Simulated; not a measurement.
# SrDy3Ru: one candidate of a structure search

Aim: relax a trial structure of SrDy3Ru and see where it ends.

Computed with an electronic-structure code (DFT PBE, scalar-relativistic, plane waves, PAW; 4f electrons in the core of a trivalent norm-conserving potential, unless a step's input says otherwise).

**1. The system as given**

Symmetry: P6/mmm, No. 191, hexagonal system. The conventional cell has a = 5.609 Å, b = 5.609 Å, c = 5.281 Å, α = 90.00°, β = 90.00°, γ = 120.00°. Sr (site symmetry 6/mmm) is surrounded by 2 Ru at 2.64 Å. Around Dy (site symmetry mmm) lie 4 Dy at 2.80 Å and 2 Ru at 2.80 Å. Around Ru (site symmetry 6/mmm) lie 2 Sr at 2.64 Å and 6 Dy at 2.80 Å.

Structure file:

```xyz
5
Lattice="5.6086 0.0000 0.0000 -2.8043 4.8572 0.0000 0.0000 0.0000 5.2809" Properties=species:S:1:pos:R:3 pbc="T T T"
Sr    0.0000    0.0000    2.6404
Dy    2.8043    0.0000    0.0000
Dy   -1.4021    2.4286    0.0000
Dy    1.4021    2.4286    0.0000
Ru    0.0000    0.0000    0.0000
```

A structure generator made this guess: random cell by space group and Wyckoff sites (P6/mmm, No. 191). The dimensions are guesses.

**2. The guess as it stands, on a coarse mesh**

Contents of input.yaml:

```yaml
crystal:
  lattice:
    - [5.60859409, 0.0, 0.0]
    - [-2.80429704, 4.85718496, 0.0]
    - [0.0, 0.0, 5.28088916]
  atoms:
    - { symbol: Sr, position: [0.0, 0.0, 0.5] }
    - { symbol: Dy, position: [0.5, 0.0, 0.0] }
    - { symbol: Dy, position: [0.0, 0.5, 0.0] }
    - { symbol: Dy, position: [0.5, 0.5, 0.0] }
    - { symbol: Ru, position: [0.0, 0.0, 0.0] }
basis:
  ecutwfc: 630
kpoints:
  mp_grid: { grid: [6, 6, 4] }
hamiltonian:
  xc: pbe
  pseudopotentials:
    kind: paw
    paw: { Dy: "pseudopotentials/pbe/nc/lanthanide_3plus/Dy.nc.paw" }
scf:
  occupations: { method: gaussian, width: 0.1 }
  lower_state_search: "off"
output:
  forces: true
  stress: true
  eigenvalues: true
```

Run with:

```bash
> dft run input.yaml --threads 1 --pin off --max-ram 2560MiB --backend cpu --events-out ev --progress --plain --runs-dir out
```

Log (excerpt; [...] marks lines left out):

```text
Warning: RAYON_NUM_THREADS=1 ignored (pool sized by the plan → 1); use --threads N
Dy: read from a norm-conserving record beside PAW files; such a site has no one-centre terms, and under a hybrid no exact exchange with its core (scaled_semilocal), whatever hamiltonian.pseudopotentials.frozen_core_exchange says
[...]
Pseudopotentials: kind: paw
Pseudopotential: Sr, paw, valence charge 10, recommended cutoff 420 eV (normal), Sr.paw
Pseudopotential: Dy, nc, valence charge 11, recommended cutoff 625.861884 eV (normal), <dir>
Pseudopotential: Ru, paw, valence charge 16, recommended cutoff 420 eV (normal), Ru.paw
Functional definition: PBE
[...]
Crystal: 5 atoms, lattice volume = 143.862 Å³
Basis set: ecut = 630 eV, 5229 PW (Γ), exchange–correlation on 96×96×90 points (8 copies of the dense FFT grid, shifted against one another)
Bands: 36, of which v1, the nominal top of the filled ones, is band 30 counted from 1 (29 counted from 0)
Symmetry: 24 space group operations
Space group: P6/mmm (ITA 191), of the structure as read, at distance tolerance 5.2e-5 Å
k-points: 21 of 144
[...]
SCF iter   1: F=—  HF=-12972.299921 eV  |F-HF|=—  |Δ(HF+E_count)|=         —  Δρ=1.82e-1  dr2=1.09e2  ethr=3.10e-3  ⟨swp⟩=9.6  Hψ=4146  notcnv=0
[...]
SCF iter  10: F=-12962.130997 eV  HF=-12962.130997 eV  |F-HF|=1.16e-8  |Δ(HF+E_count)|=   1.84e-7  Δρ=4.71e-6  dr2=3.59e-8  ethr=1.69e-10  ⟨swp⟩=18.8  Hψ=5586  notcnv=0
[...]
SCF converged after 10 iterations
Free energy (F): -12962.130997 eV
[...]
E sigma→0 (E₀):  -12962.114055 eV
Entropy (-TS):   -0.033884 eV (-6.777 meV/atom)
Fermi energy:    10.590839 eV
[...]
--- Forces (eV/Å), atoms counted from 1 ---
  atom   1  Sr     0.00000000     0.00000000     0.00000000
  atom   2  Dy     0.00000000     0.00000000     0.00000000
  atom   3  Dy    -0.00000000    -0.00000000     0.00000000
  atom   4  Dy    -0.00000000    -0.00000000     0.00000000
  atom   5  Ru     0.00000000    -0.00000000     0.00000000
[...]
--- Stress (GPa, compression-positive) ---
       15.014705       0.000000      -0.000000
        0.000000      15.014705      -0.000000
       -0.000000      -0.000000       8.740743
  P = ⅓ Tr σ = 12.9234 GPa (129.234 kbar)
--- Band table (eV; the first three rows and the last of 21) ---
[...]
```

It took 11 s on 1 thread of Arm Neoverse V2, shared host; peak memory 0.48 GiB.

From the probe: pressure 12.9 GPa, largest force 0.00 eV/Å, gap on this mesh none (metal). A guess like this is first relaxed loosely on the coarse mesh.

**3. Rough relaxation on the coarse mesh**

input.yaml: that of step 2 with these lines changed.

```diff
@@ -27 +27,6 @@
   eigenvalues: true
+relax:
+  adjacent_minimum: "off"
+  f_tol: 0.04
+  max_steps: 70
+  cell: { stress_tol: 0.4 }
```

Run with:

```bash
> dft run input.yaml --threads 1 --pin off --max-ram 2560MiB --backend cpu --events-out ev --progress --plain --runs-dir out
```

Log:

```text
Warning: RAYON_NUM_THREADS=1 ignored (pool sized by the plan → 1); use --threads N
Dy: read from a norm-conserving record beside PAW files; such a site has no one-centre terms, and under a hybrid no exact exchange with its core (scaled_semilocal), whatever hamiltonian.pseudopotentials.frozen_core_exchange says
Engine: dft, aarch64-unknown-linux-gnu
[... 5 set-up lines as earlier in the session ...]
  parameter kappa = 0.804
  parameter beta = 0.06672455060314922
  exchange = pbe_x(kappa = kappa, mu = beta*pi^2/3)
  correlation = pbe_c(beta = beta)
Crystal: 5 atoms, lattice volume = 143.862 Å³
Basis set: ecut = 630 eV, 5229 PW (Γ), exchange–correlation on 96×96×90 points (8 copies of the dense FFT grid, shifted against one another)
Bands: 36, of which v1, the nominal top of the filled ones, is band 30 counted from 1 (29 counted from 0)
[... 2 set-up lines as earlier in the session ...]
k-points: 21 of 144
Non-local potential: Sr, projectors of the file, l = 0: 3, l = 1: 2, l = 2: 2
Non-local potential: Dy, projectors of the file, l = 0: 2, l = 1: 2, l = 2: 2, l = 3: 1
Non-local potential: Ru, projectors of the file, l = 0: 3, l = 1: 2, l = 2: 2, l = 3: 1
PAW form: soft (Blöchl's): semilocal exchange-correlation on the pseudo side does not see the compensation charge
PAW one-centre angular grid: Sr, 110 points (default); XC on 64 Gauss nodes
PAW one-centre angular grid: Ru, 590 points (default); XC on 64 Gauss nodes
Initial density: superposition of atomic densities (chi_scale 0.1, normalization cell, long waves kept (reshape's long-wave potential 0.00 eV rms))
Initial wavefunctions: pseudopotential atomic-orbital guess
Functional: x = pbe(κ = 0.804, μ = 0.2195149727645171), c = pbe(β = 0.06672455060314922)
SCF iter   1: F=—  HF=-12972.299896 eV  |F-HF|=—  |Δ(HF+E_count)|=         —  Δρ=1.82e-1  dr2=1.09e2  ethr=3.10e-3  ⟨swp⟩=9.6  Hψ=4146  notcnv=0
preconditioner: auto → Kerker (q_TF=auto, 2.352 Å⁻¹)  [metal: Δε(μ)=0.026 eV  Ē_g=2.938 eV  σ=0.100 eV  W_gap=0.15  n_scr=26 (ndim 8)  ℏωp=13.5 eV  f_vac=0.000  D(μ)=5.84/eV (n_scr^D=58)]
SCF iter   2: F=—  HF=-12962.708830 eV  |F-HF|=—  |Δ(HF+E_count)|=    9.59e0  Δρ=4.09e-2  dr2=3.71e0  ethr=3.10e-3  ⟨swp⟩=5.9  Hψ=2494  notcnv=0  defer=22
SCF iter   3: F=—  HF=-12962.235453 eV  |F-HF|=—  |Δ(HF+E_count)|=   4.73e-1  Δρ=1.39e-2  dr2=4.54e-1  ethr=3.10e-3  ⟨swp⟩=4.0  Hψ=1495  notcnv=0  defer=25
SCF iter   4: F=—  HF=-12962.135003 eV  |F-HF|=—  |Δ(HF+E_count)|=   1.00e-1  Δρ=3.69e-3  dr2=7.35e-2  ethr=7.70e-4  ⟨swp⟩=3.9  Hψ=1452  notcnv=0  defer=24
SCF iter   5: F=—  HF=-12962.132954 eV  |F-HF|=—  |Δ(HF+E_count)|=   2.05e-3  Δρ=2.31e-3  dr2=1.43e-2  ethr=1.25e-4  ⟨swp⟩=3.0  Hψ=1479  notcnv=0  defer=24
SCF iter   6: F=—  HF=-12962.131686 eV  |F-HF|=—  |Δ(HF+E_count)|=   1.27e-3  Δρ=1.12e-3  dr2=2.40e-3  ethr=2.42e-5  ⟨swp⟩=2.7  Hψ=1486  notcnv=0  defer=24
SCF iter   7: F=—  HF=-12962.131144 eV  |F-HF|=—  |Δ(HF+E_count)|=   5.42e-4  Δρ=3.68e-4  dr2=2.47e-4  ethr=4.06e-6  ⟨swp⟩=2.9  Hψ=1335  notcnv=0  defer=24
SCF iter   8: F=—  HF=-12962.131134 eV  |F-HF|=—  |Δ(HF+E_count)|=   9.85e-6  Δρ=8.84e-5  dr2=1.38e-5  ethr=4.18e-7  ⟨swp⟩=2.8  Hψ=1376  notcnv=0  defer=24
SCF iter   9: F=—  HF=-12962.130997 eV  |F-HF|=—  |Δ(HF+E_count)|=   1.37e-4  Δρ=2.21e-5  dr2=6.32e-7  ethr=2.34e-8  ⟨swp⟩=3.2  Hψ=1541  notcnv=0  defer=24
SCF iter  10: F=-12962.130997 eV  HF=-12962.130997 eV  |F-HF|=1.21e-8  |Δ(HF+E_count)|=   1.79e-7  Δρ=4.73e-6  dr2=3.65e-8  ethr=1.69e-10  ⟨swp⟩=18.7  Hψ=5598  notcnv=0
SCF 1 converged in 10 iterations: F = -12962.130997 eV  dr2 = 3.65e-8
relax step   1: F+E_penalty+E_count = -12962.13099733 eV  Δ(F+E_penalty+E_count) = +0.000e0 eV  max|allowed force component| = 3.992e-29 eV/Å  Δτ_max = 0.0000 Å  P = +12.923 GPa  Ω = 143.862 Å³  (10 SCF iters, dr2 threshold 1.00e-7 eV, accepted)
Crystal: 5 atoms, lattice volume = 162.865 Å³
Basis set: ecut = 630 eV, 5843 PW (Γ), exchange–correlation on 96×96×90 points (8 copies of the dense FFT grid, shifted against one another)
Initial density: handed on by an earlier stage of this run
Initial wavefunctions: those handed on with the density
SCF iter   1: F=—  HF=-12963.475007 eV  |F-HF|=—  |Δ(HF+E_count)|=         —  Δρ=2.15e-2  dr2=2.24e0  ethr=3.10e-3  ⟨swp⟩=11.9  Hψ=4470  notcnv=0
preconditioner: auto → Kerker (q_TF=auto, 2.304 Å⁻¹)  [metal: Δε(μ)=0.018 eV  Ē_g=2.977 eV  σ=0.100 eV  W_gap=0.10  n_scr=26 (ndim 8)  ℏωp=12.7 eV  f_vac=0.000  D(μ)=8.78/eV (n_scr^D=70)]
SCF iter   2: F=—  HF=-12963.235809 eV  |F-HF|=—  |Δ(HF+E_count)|=   2.39e-1  Δρ=5.55e-3  dr2=1.72e-1  ethr=3.10e-3  ⟨swp⟩=2.8  Hψ=1075  notcnv=0  defer=14
SCF iter   3: F=—  HF=-12963.219196 eV  |F-HF|=—  |Δ(HF+E_count)|=   1.66e-2  Δρ=3.86e-3  dr2=4.94e-2  ethr=2.92e-4  ⟨swp⟩=3.0  Hψ=1216  notcnv=0  defer=24
SCF iter   4: F=—  HF=-12963.215831 eV  |F-HF|=—  |Δ(HF+E_count)|=   3.37e-3  Δρ=2.38e-3  dr2=1.92e-2  ethr=8.37e-5  ⟨swp⟩=2.6  Hψ=1084  notcnv=0  defer=24
SCF iter   5: F=—  HF=-12963.213860 eV  |F-HF|=—  |Δ(HF+E_count)|=   1.97e-3  Δρ=9.65e-4  dr2=3.93e-3  ethr=3.26e-5  ⟨swp⟩=1.9  Hψ=860  notcnv=0  defer=24
SCF iter   6: F=—  HF=-12963.213320 eV  |F-HF|=—  |Δ(HF+E_count)|=   5.40e-4  Δρ=1.49e-4  dr2=9.78e-5  ethr=6.67e-6  ⟨swp⟩=2.8  Hψ=1087  notcnv=0  defer=24
SCF iter   7: F=—  HF=-12963.213180 eV  |F-HF|=—  |Δ(HF+E_count)|=   1.40e-4  Δρ=5.34e-5  dr2=1.15e-5  ethr=1.66e-7  ⟨swp⟩=2.9  Hψ=1415  notcnv=0  defer=24
SCF iter   8: F=-12963.213181 eV  HF=-12963.213181 eV  |F-HF|=1.39e-8  |Δ(HF+E_count)|=   1.26e-6  Δρ=9.97e-6  dr2=1.54e-7  ethr=8.47e-10  ⟨swp⟩=15.2  Hψ=5408  notcnv=0
SCF 2 converged in 8 iterations: F = -12963.213181 eV  dr2 = 1.54e-7
relax step   2: F+E_penalty+E_count = -12963.21318113 eV  Δ(F+E_penalty+E_count) = -1.082e0 eV  max|allowed force component| = 4.018e-29 eV/Å  Δτ_max = 0.0000 Å  P = +5.336 GPa  Ω = 162.865 Å³  energy of the carried Pulay correction = -7.251e-3 eV  (8 SCF iters, dr2 threshold 5.00e-7 eV, accepted)
Crystal: 5 atoms, lattice volume = 180.212 Å³
Basis set: ecut = 630 eV, 6503 PW (Γ), exchange–correlation on 96×96×90 points (8 copies of the dense FFT grid, shifted against one another)
iter 1 solved again at ethr=2.04e-3 eV; its pass at ethr=3.10e-3 eV (dr2=1.20e0 eV) is discarded
SCF iter   1: F=—  HF=-12963.654552 eV  |F-HF|=—  |Δ(HF+E_count)|=         —  Δρ=1.57e-2  dr2=1.21e0  ethr=2.04e-3  ⟨swp⟩=1.1  Hψ=4986  notcnv=0
preconditioner: auto → Kerker (q_TF=auto, 2.265 Å⁻¹)  [metal: Δε(μ)=0.028 eV  Ē_g=2.686 eV  σ=0.100 eV  W_gap=0.15  n_scr=28 (ndim 8)  ℏωp=12.1 eV  f_vac=0.000  D(μ)=8.73/eV (n_scr^D=70)]
SCF iter   2: F=—  HF=-12963.540540 eV  |F-HF|=—  |Δ(HF+E_count)|=   1.14e-1  Δρ=3.64e-3  dr2=6.76e-2  ethr=2.04e-3  ⟨swp⟩=2.9  Hψ=1084  notcnv=0
SCF iter   3: F=—  HF=-12963.531234 eV  |F-HF|=—  |Δ(HF+E_count)|=   9.31e-3  Δρ=1.60e-3  dr2=1.17e-2  ethr=1.15e-4  ⟨swp⟩=2.5  Hψ=1394  notcnv=0  defer=5
SCF iter   4: F=—  HF=-12963.530028 eV  |F-HF|=—  |Δ(HF+E_count)|=   1.21e-3  Δρ=4.18e-4  dr2=1.62e-3  ethr=1.98e-5  ⟨swp⟩=2.4  Hψ=994  notcnv=0  defer=5
SCF iter   5: F=—  HF=-12963.529879 eV  |F-HF|=—  |Δ(HF+E_count)|=   1.49e-4  Δρ=1.86e-4  dr2=1.75e-4  ethr=2.74e-6  ⟨swp⟩=2.7  Hψ=1262  notcnv=0  defer=5
SCF iter   6: F=—  HF=-12963.529706 eV  |F-HF|=—  |Δ(HF+E_count)|=   1.73e-4  Δρ=6.36e-5  dr2=9.50e-6  ethr=2.96e-7  ⟨swp⟩=2.4  Hψ=1113  notcnv=0  defer=5
SCF iter   7: F=—  HF=-12963.529708 eV  |F-HF|=—  |Δ(HF+E_count)|=   2.29e-6  Δρ=2.54e-5  dr2=1.31e-6  ethr=1.61e-8  ⟨swp⟩=3.1  Hψ=1448  notcnv=0  defer=5
SCF iter   8: F=-12963.529708 eV  HF=-12963.529708 eV  |F-HF|=1.99e-8  |Δ(HF+E_count)|=   4.21e-7  Δρ=6.41e-6  dr2=1.10e-7  ethr=8.47e-10  ⟨swp⟩=14.6  Hψ=4524  notcnv=0
SCF 3 converged in 8 iterations: F = -12963.529708 eV  dr2 = 1.10e-7
relax step   3: F+E_penalty+E_count = -12963.52970834 eV  Δ(F+E_penalty+E_count) = -3.165e-1 eV  max|allowed force component| = 6.647e-29 eV/Å  Δτ_max = 0.0000 Å  P = +0.845 GPa  Ω = 180.212 Å³  energy of the carried Pulay correction = -1.310e-2 eV  (8 SCF iters, dr2 threshold 5.00e-7 eV, accepted)
[... 13 lines left out ...]
relax step   4: F+E_penalty+E_count = -12963.54535240 eV  Δ(F+E_penalty+E_count) = -1.564e-2 eV  max|allowed force component| = 1.263e-29 eV/Å  Δτ_max = 0.0000 Å  P = +0.009 GPa  Ω = 184.630 Å³  energy of the carried Pulay correction = -1.448e-2 eV  (8 SCF iters, dr2 threshold 5.00e-7 eV, accepted)
[... 11 lines left out ...]
relax step   5: F+E_penalty+E_count = -12963.61939410 eV  Δ(F+E_penalty+E_count) = -7.404e-2 eV  max|allowed force component| = 1.420e-29 eV/Å  Δτ_max = 0.0000 Å  P = +0.580 GPa  Ω = 184.630 Å³  stress off target by 8.98e-1 GPa  SCF on the basis re-selected at this cell (its energy is not comparable with the rows above)  (6 SCF iters)
[... 12 lines left out ...]
relax step   6: F+E_penalty+E_count = -12963.62830272 eV  Δ(F+E_penalty+E_count) = -8.909e-3 eV  max|allowed force component| = 2.598e-29 eV/Å  Δτ_max = 0.0000 Å  P = +0.059 GPa  Ω = 188.182 Å³  energy of the carried Pulay correction = -1.256e-3 eV  (6 SCF iters, dr2 threshold 5.00e-7 eV, accepted)
Basis set: ecut = 630 eV, 6779 PW (Γ), exchange–correlation on 108×108×96 points (8 copies of the dense FFT grid, shifted against one another)
iter 1 solved again at ethr=1.38e-6 eV; its pass at ethr=3.10e-3 eV (dr2=8.15e-4 eV) is discarded
SCF iter   1: F=—  HF=-12963.629348 eV  |F-HF|=—  |Δ(HF+E_count)|=         —  Δρ=9.04e-5  dr2=7.68e-7  ethr=1.38e-6  ⟨swp⟩=5.4  Hψ=6868  notcnv=0
eigensolver tolerance schedule: the retry pair's looser diagonalisation over-reported the residual by 1060.49 of it (diagonalisation noise at 0.90 of the residual, at the tolerance the schedule requests for it); recorded, not acted on — ethr = c·dr2/N_el stays at c = 1.0e-1
preconditioner: auto → Kerker (q_TF=auto, 2.249 Å⁻¹)  [metal: Δε(μ)=0.024 eV  Ē_g=2.507 eV  σ=0.100 eV  W_gap=0.13  n_scr=28 (ndim 8)  ℏωp=11.8 eV  f_vac=0.000  D(μ)=9.05/eV (n_scr^D=70)]
SCF iter   2: F=—  HF=-12963.629594 eV  |F-HF|=—  |Δ(HF+E_count)|=   2.47e-4  Δρ=4.61e-5  dr2=3.96e-7  ethr=1.30e-9  ⟨swp⟩=5.2  Hψ=2430  notcnv=0
SCF iter   3: F=—  HF=-12963.629666 eV  |F-HF|=—  |Δ(HF+E_count)|=   7.23e-5  Δρ=5.58e-6  dr2=1.05e-7  ethr=6.72e-10  ⟨swp⟩=2.6  Hψ=1188  notcnv=0
SCF iter   4: F=—  HF=-12963.629667 eV  |F-HF|=—  |Δ(HF+E_count)|=   4.43e-7  Δρ=3.02e-6  dr2=4.84e-8  ethr=1.78e-10  ⟨swp⟩=2.4  Hψ=1091  notcnv=0
SCF iter   5: F=—  HF=-12963.629667 eV  |F-HF|=—  |Δ(HF+E_count)|=   6.75e-9  Δρ=1.12e-6  dr2=7.13e-9  ethr=8.21e-11  ⟨swp⟩=2.3  Hψ=1020  notcnv=0
SCF iter   6: F=-12963.629667 eV  HF=-12963.629667 eV  |F-HF|=6.04e-10  |Δ(HF+E_count)|=  3.24e-10  Δρ=4.60e-7  dr2=9.92e-10  ethr=5.42e-12  ⟨swp⟩=10.8  Hψ=4095  notcnv=0
SCF 7 converged in 6 iterations: F = -12963.629667 eV  dr2 = 9.92e-10
relax step   7: F+E_penalty+E_count = -12963.62966681 eV  Δ(F+E_penalty+E_count) = -1.364e-3 eV  max|allowed force component| = 4.081e-29 eV/Å  Δτ_max = 0.0000 Å  P = +0.062 GPa  Ω = 188.182 Å³  stress off target by 1.97e-1 GPa  SCF on the basis re-selected at this cell (its energy is not comparable with the rows above)  (6 SCF iters)
basis re-selected at this cell: Δ(F+E_penalty+E_count) = -1.364e-3 eV, ΔP = +0.003 GPa vs the last step (what re-selecting the basis moved, of the pressure what is left beyond the Pulay correction that the steps carried, after the strain that the cell walked since its last selection, with what the two solves' SCF thresholds leave and, on support functions, any second-order correction that the steps lacked; it is no measure of the basis error at this ecutwfc). The dense FFT grid was sized anew with the basis: this SCF ran on 54×54×48 points, the steps before it on 50×50×48, so part of this shift can come from that change (see relax.cell in the input reference). This SCF's stress stands 1.97e-1 GPa from its target on what of the cell is left free (relax.cell.stress_tol is 4.00e-1 GPa) and its largest allowed force component is 4.08e-29 eV/Å (relax.f_tol is 4.00e-2 eV/Å): within both
SCF converged after 6 iterations
Free energy (F): -12963.629667 eV
Harris-Foulkes:  -12963.629667 eV  (|F-HF|=6.04e-10)
Internal energy: -12963.584426 eV  (E = F + TS)
E sigma→0 (E₀):  -12963.607046 eV
Entropy (-TS):   -0.045241 eV (-9.048 meV/atom)
Fermi energy:    7.482283 eV
--- Per-component energies (eV) ---
  E_band       = -854.413626
  E_kinetic    = 1628.385657
  E_local      = -6290.470889  (includes V_loc(G=0)·N_el)
  E_nonlocal   = 619.655365
  E_hartree    = 2226.686903
  E_xc         = -1254.624192
  E_vxc        = -1000.524217  (∫ρ·V_xc dr)
  E_paw        = -6156.843262  (= ΣΔE_a)
  E_vpaw       = -264.835369  (= ΣTr[D̂ρ^β])
  E_aug_tail   = 0.000077  (compensation charges beyond the density's cutoff)
  E_ewald      = -3736.374085
  E_smearing   = -0.045241  (= −TS)
  E_closure    = -0.000000  (closes the sum)
  Σ components = -12963.629667   (vs F -12963.629667, Δ=0.00e0)
--- Forces (eV/Å), atoms counted from 1 ---
  atom   1  Sr     0.00000000     0.00000000     0.00000000
  atom   2  Dy     0.00000000     0.00000000     0.00000000
  atom   3  Dy    -0.00000000    -0.00000000     0.00000000
  atom   4  Dy     0.00000000    -0.00000000     0.00000000
  atom   5  Ru    -0.00000000     0.00000000     0.00000000
  max |Σ_I F_I| component: 4.21e-29 eV/Å
--- Stress (GPa, compression-positive) ---
       -0.005093       0.000000      -0.000000
        0.000000      -0.005093       0.000000
       -0.000000       0.000000       0.196522
  P = ⅓ Tr σ = 0.0621 GPa (0.621 kbar)
--- Band table (eV; the first three rows and the last of 21) ---
  k-point 0: bands = ["-64.0071", "-40.0929", "-39.9270", "-39.9270", "-34.1013", "-34.1013", "-33.9213", "-27.6118", "-16.8473", "-16.1886", "-16.1886", "-15.9864", "-15.7512", "-15.7512", "-15.3268", "-15.1489", "-15.1489", "-9.7028", "-9.7028", "-9.5632", "3.1415", "5.0390", "5.0390", "5.1561", "5.6500", "5.6500", "5.8617", "6.8920", "6.9746", "8.4631", "8.4631", "9.0717", "9.1240", "9.1240", "9.5834", "9.5834"]
  k-point 1: bands = ["-64.0071", "-40.0929", "-39.9270", "-39.9270", "-34.1013", "-34.1013", "-33.9221", "-27.6091", "-16.8473", "-16.1885", "-16.1885", "-15.9868", "-15.7515", "-15.7515", "-15.3267", "-15.1489", "-15.1489", "-9.7043", "-9.7043", "-9.5941", "3.3318", "5.0578", "5.0578", "5.1860", "5.7712", "5.7712", "6.0507", "6.7620", "7.1115", "8.5177", "8.5177", "8.6149", "9.3843", "9.3843", "9.4644", "9.4644"]
  k-point 2: bands = ["-64.0071", "-40.0929", "-39.9270", "-39.9270", "-34.1013", "-34.1013", "-33.9228", "-27.6063", "-16.8472", "-16.1884", "-16.1884", "-15.9872", "-15.7519", "-15.7519", "-15.3268", "-15.1489", "-15.1489", "-9.7058", "-9.7058", "-9.6247", "3.5423", "5.0765", "5.0765", "5.2133", "5.9074", "5.9074", "6.2457", "6.6479", "7.0791", "8.5560", "8.5560", "8.8051", "9.1962", "9.1962", "9.4113", "9.4113"]
  k-point 20: bands = ["-64.0071", "-40.0113", "-40.0113", "-39.9271", "-34.0996", "-34.0996", "-33.9228", "-27.6063", "-16.2284", "-16.2284", "-16.0047", "-15.8718", "-15.8718", "-15.7525", "-15.5927", "-15.5927", "-15.3854", "-9.7065", "-9.7065", "-9.6221", "5.8548", "5.8548", "5.8610", "6.2400", "6.2400", "6.5440", "6.5440", "6.6158", "7.2328", "7.4210", "7.4210", "8.0430", "8.0430", "8.2014", "9.3107", "9.3107"]
--- Relaxed structure (5 steps of the walk, 5 accepted, 2 SCFs on fresh bases) ---
  F+E_penalty+E_count = -12963.62966681 eV   max|allowed force component| = 4.081e-29 eV/Å   (the final SCF, on the basis selected at the relaxed cell)
  cell:  # Å, volume = 188.1820 Å³
    - [6.1143337068495205, -3.14705644979698e-9, -1.9801642322221264e-17]
    - [-3.0571668506993293, 5.2951683189206875, 9.900821152284155e-18]
    - [-1.8644650803260517e-17, -2.458638314103504e-33, 5.812315946080007]
  atoms:
    - { symbol: Sr, position: [0.0, -6.938952157087376e-35, 0.5000000000000001] }
    - { symbol: Dy, position: [0.49999999999999994, -3.0871092069448153e-45, -1.925929944387236e-34] }
    - { symbol: Dy, position: [2.7755575615628914e-17, 0.5000000000000001, 9.62964972193618e-35] }
    - { symbol: Dy, position: [0.5, 0.5000000000000001, -9.62964972193618e-35] }
    - { symbol: Ru, position: [-3.402889538962733e-34, -4.31619346946337e-35, 1.4836824602749686e-67] }
```

Wall time 85 s (1 thread of Arm Neoverse V2, shared host); peak memory 0.59 GiB.

Step by step:

| step | E - E(step 1) (eV/cell) | largest force component (eV/Å) | pressure (GPa) | volume (Å³) |
| --- | --- | --- | --- | --- |
| 1 | 0.0000 | 0.0000 | 12.92 | 143.86 |
| 2 | -1.0822 | 0.0000 | 5.34 | 162.87 |
| 3 | -1.3987 | 0.0000 | 0.84 | 180.21 |
| 4 | -1.4144 | 0.0000 | 0.01 | 184.63 |
| 5 | -1.4884 | 0.0000 | 0.58 | 184.63 |
| 6 | -1.4973 | 0.0000 | 0.06 | 188.18 |
| 7 | -1.4987 | 0.0000 | 0.06 | 188.18 |

Step 1 is the start. Steps 5, 7 each repeat the geometry before them on a plane-wave basis chosen anew, so the energy can jump there without any move.

|  | before | after | change |
| --- | --- | --- | --- |
| a (Å) | 5.609 | 6.114 | +9.0 % |
| b (Å) | 5.609 | 6.114 | +9.0 % |
| c (Å) | 5.281 | 5.812 | +10.1 % |
| volume (Å³/atom) | 28.77 | 37.64 | +30.8 % |
| shortest distance (Å) | 2.640 | 2.906 | +10.1 % |
| space group (0.01 Å) | P6/mmm | P6/mmm | same |

Forces and stress were held to the start's 24 operations: a distortion of lower symmetry was not tested.

(Continued in part 2 of 2.)
